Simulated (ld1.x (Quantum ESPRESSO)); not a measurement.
**Pseudopotential generation for hafnium: TM, LDA (PW92)**

Do these settings give a usable potential? It is generated, then checked for transferability, scattering, ghosts and hardness.

Method: ld1.x (Quantum ESPRESSO) 7.5, LDA (PW92), scalar-relativistic.

## 1. Starting point

The settings as typed:

```json
{"element": "hafnium (Hf, Z = 72)", "type": "norm-conserving Troullier–Martins (Kleinman–Bylander form)", "frozen core": "[Xe]", "valence charge": "18", "reference configuration": "4f14 5d2 6s1 6p0 (charge +1)", "partial waves": "6s (bound): rc 2.90 bohr; 6p (bound, empty): rc 1.50 bohr; 5d (bound): rc 2.25 bohr; 4f (bound): rc 1.05 bohr", "local potential": "all-electron potential smoothed inside 0.85 bohr (lloc = -1)", "core correction": "not asked for"}
```

## 2. Generating the potential

Contents of Hf.in:

```
 &input
   title='Hf', zed=72., rel=1, dft='PW', iswitch=3,
   config='[Xe] 4f14 5d2 6s1 6p0',
   nld=4, rlderiv=3.15, eminld=-4.0, emaxld=5.0, deld=0.02
 /
 &inputp
   pseudotype=2, tm=.true., lloc=-1, rcloc=0.85,
   nlcc=.false.,
   file_pseudopw='Hf.UPF', file_wfcaegen='ae.wfc', file_wfcncgen='nc.wfc', file_beta='beta', file_chi='chi'
 /
4
6S  1  0   1.00   0.00  2.90  2.90  0.0
6P  2  1   0.00   0.00  1.50  1.50  0.0
5D  3  2   2.00   0.00  2.25  2.25  0.0
4F  4  3  14.00   0.00  1.05  1.05  0.0
 &test
   configts(1)='4f14 5d2 6s1 6p0'
 /
```

Launch:

```console
ld1.x < Hf.in > Hf.out
```

Output in Hf.out (without the banner and most projector matrices):

```text
     Program LD1 v.7.5
     --------------------------- All-electron run ----------------------------

     Hf
     scalar relativistic calculation

     atomic number is 72.00
     dft =PW   lsd =0 sic =0 latt =0  beta=0.20 tr2=1.0E-14
     Exchange-correlation= PW
                           (   1   4   0   0   0   0   0)
     mesh =1271 r(mesh) =  99.31870 a.u. xmin = -7.00 dx = 0.01250
     1 Ry =  13.60569312 eV, c = 137.03599908

     n l     nl                  e(Ry)          e(Ha)          e(eV)
     1 0     1S 1( 2.00)     -4794.9972     -2397.4986    -65239.2598
     2 0     2S 1( 2.00)      -820.5472      -410.2736    -11164.1139
     2 1     2P 1( 6.00)      -720.8248      -360.4124     -9807.3209
     3 0     3S 1( 2.00)      -187.3222       -93.6611     -2548.6479
     3 1     3P 1( 6.00)      -157.5356       -78.7678     -2143.3814
     4 0     4S 1( 2.00)       -38.1024       -19.0512      -518.4102
     4 1     4P 1( 6.00)       -28.3258       -14.1629      -385.3926
     3 2     3D 1(10.00)      -122.2210       -61.1105     -1662.9011
     5 0     5S 1( 2.00)        -5.4539        -2.7269       -74.2040
     5 1     5P 1( 6.00)        -3.1416        -1.5708       -42.7437
     4 2     4D 1(10.00)       -15.6921        -7.8460      -213.5015
     4 3     4F 1(14.00)        -1.7689        -0.8844       -24.0666
     5 2     5D 1( 2.00)        -0.6969        -0.3484        -9.4813
     6 0     6S 1( 1.00)        -0.8272        -0.4136       -11.2541
     6 1     6P 1( 0.00)        -0.4790        -0.2395        -6.5174

     final scf error:  5.7E-15 reached in  33 iterations

     Etot =  -30137.796912 Ry,  -15068.898456 Ha, -410045.616193 eV

     Ekin =   33017.819211 Ry,   16508.909606 Ha,  449230.315776 eV
     Encl =  -74334.023947 Ry,  -37167.011974 Ha,-1011365.918421 eV
     Eh   =   11775.190638 Ry,    5887.595319 Ha,  160209.630288 eV
     Exc  =    -596.782815 Ry,    -298.391407 Ha,   -8119.643837 eV

     normalization and overlap integrals

     s(1S/1S) =  1.000000  <r> =   0.0190  <r2> =    0.0005  r(max) =   0.0120
     s(2S/2S) =  1.000000  <r> =   0.0804  <r2> =    0.0076  r(max) =   0.0679
     s(2P/2P) =  1.000000  <r> =   0.0717  <r2> =    0.0063  r(max) =   0.0556
     s(3S/3S) =  1.000000  <r> =   0.2088  <r2> =    0.0499  r(max) =   0.1917
     s(3P/3P) =  1.000000  <r> =   0.2087  <r2> =    0.0505  r(max) =   0.1893
     s(4S/4S) =  1.000000  <r> =   0.4685  <r2> =    0.2479  r(max) =   0.4375
     s(4P/4P) =  1.000000  <r> =   0.4979  <r2> =    0.2822  r(max) =   0.4599
     s(3D/3D) =  1.000000  <r> =   0.1890  <r2> =    0.0419  r(max) =   0.1550
     s(5S/5S) =  1.000000  <r> =   1.1344  <r2> =    1.4489  r(max) =   1.0109
     s(5P/5P) =  1.000000  <r> =   1.3419  <r2> =    2.0489  r(max) =   1.1599
     s(4D/4D) =  1.000000  <r> =   0.5354  <r2> =    0.3327  r(max) =   0.4716
     s(4F/4F) =  1.000000  <r> =   0.6770  <r2> =    0.5945  r(max) =   0.4542
     s(5D/5D) =  1.000000  <r> =   2.2679  <r2> =    6.1870  r(max) =   1.6667
     s(6S/6S) =  1.000000  <r> =   3.1736  <r2> =   11.3428  r(max) =   2.7479
     s(6P/6P) =  1.000000  <r> =   4.1404  <r2> =   19.3541  r(max) =   3.5727

     ------------------------ End of All-electron run ------------------------

     --------------------- Generating NC pseudopotential ---------------------

      Generating local potential from pseudized AE potential:
      Matching radius rcloc =   0.8500

      Local pseudo, rcloc= 0.859 Estimated cut-off energy=    33.39 Ry

      Wfc   6S  rcut= 2.925  Using Troullier-Martins method

      Wfc   6P  rcut= 1.489  Using Troullier-Martins method

      Wfc   5D  rcut= 2.278  Using Troullier-Martins method

      Wfc   4F  rcut= 1.050  Using Troullier-Martins method

     ------------------- End of pseudopotential generation -------------------

     [... the all-electron block is printed once more ...]


     Computing logarithmic derivative in   3.13335

       Warning: n=2, l=1 expected 0 nodes, found 1
       Setting wfc to zero for this iteration
       (This warning will only be printed once per wavefunction)

     Computing logarithmic derivative in   3.13335
     Computing the partial wave expansion
     R is outside the sphere for l=    0 j= 0.00
     R is outside the sphere for l=    1 j= 0.00
     R is outside the sphere for l=    2 j= 0.00
     R is outside the sphere for l=    3 j= 0.00

     ---------------------- Testing the pseudopotential ----------------------

     Hf
     scalar relativistic calculation

     atomic number is 72.00   valence charge is 18.00
     dft =PW   lsd =0 sic =0 latt =0  beta=0.20 tr2=1.0E-14
     mesh =1271 r(mesh) =  99.31870 xmin = -7.00 dx = 0.01250

     n l     nl             e AE (Ry)        e PS (Ry)    De AE-PS (Ry)
     4 3     4F   1(14.00)       -1.76886       -1.76886       -0.00000
     3 2     5D   1( 2.00)       -0.69686       -0.69686        0.00000
     1 0     6S   1( 1.00)       -0.82716       -0.82716        0.00000
     2 1     6P   1( 0.00)       -0.47902       -0.47902        0.00000

     eps = 2.2E-15  iter =  7

     Etot =  -30137.796912 Ry,  -15068.898456 Ha, -410045.616193 eV
     Etotps =  -313.721419 Ry,    -156.860710 Ha,   -4268.397359 eV

     Ekin =     653.809298 Ry,     326.904649 Ha,    8895.528665 eV
     Encl =   -1028.724905 Ry,    -514.362453 Ha,  -13996.515368 eV
     Ehrt =     297.853649 Ry,     148.926824 Ha,    4052.505343 eV
     Ecxc =     -34.995673 Ry,     -17.497836 Ha,    -476.140383 eV
     Epseu=    -201.663788 Ry,    -100.831894 Ha,   -2743.775617 eV

     ---------------------- End of pseudopotential test ----------------------
```

It took 3 s on 1 thread of Neoverse-V1, shared host. This counts the later configuration tests of the new file too.

Partial waves on a coarse radial grid (AE all-electron, PS pseudo):

```
r (bohr)    5d AE   5d PS    6p AE    6p PS
   0.145   0.1718  0.0029  -0.0993  -0.0904
   0.290  -0.1757  0.0220   0.0826  -0.2372
   0.435  -0.2839  0.0690   0.1356  -0.2595
   0.580  -0.1324  0.1470   0.0058  -0.1828
   0.725   0.0916  0.2500  -0.1386  -0.1175
   0.870   0.2962  0.3647  -0.2281  -0.0963
   1.015   0.4543  0.4754  -0.2553  -0.1152
   1.160   0.5654  0.5686  -0.2339  -0.1609
   1.305   0.6368  0.6364  -0.1801  -0.1698
   1.450   0.6775  0.6778  -0.1075  -0.1075
   1.595   0.6951  0.6961  -0.0263  -0.0263
   1.740   0.6962  0.6970   0.0567   0.0567
   1.885   0.6854  0.6857   0.1371   0.1371
   2.030   0.6664  0.6664   0.2121   0.2121
   2.175   0.6417  0.6417   0.2800   0.2800
   2.320   0.6135  0.6135   0.3402   0.3402
   2.465   0.5831  0.5831   0.3924   0.3924
   2.610   0.5516  0.5516   0.4366   0.4366
   2.755   0.5196  0.5196   0.4732   0.4732
   2.900   0.4879  0.4879   0.5024   0.5024
   3.045   0.4566  0.4566   0.5250   0.5250
   3.190   0.4263  0.4263   0.5414   0.5414
   3.335   0.3970  0.3970   0.5521   0.5521
   3.480   0.3688  0.3688   0.5578   0.5578
   3.625   0.3420  0.3420   0.5590   0.5590
   3.770   0.3165  0.3165   0.5563   0.5563
```

[end of part 1 of 2]
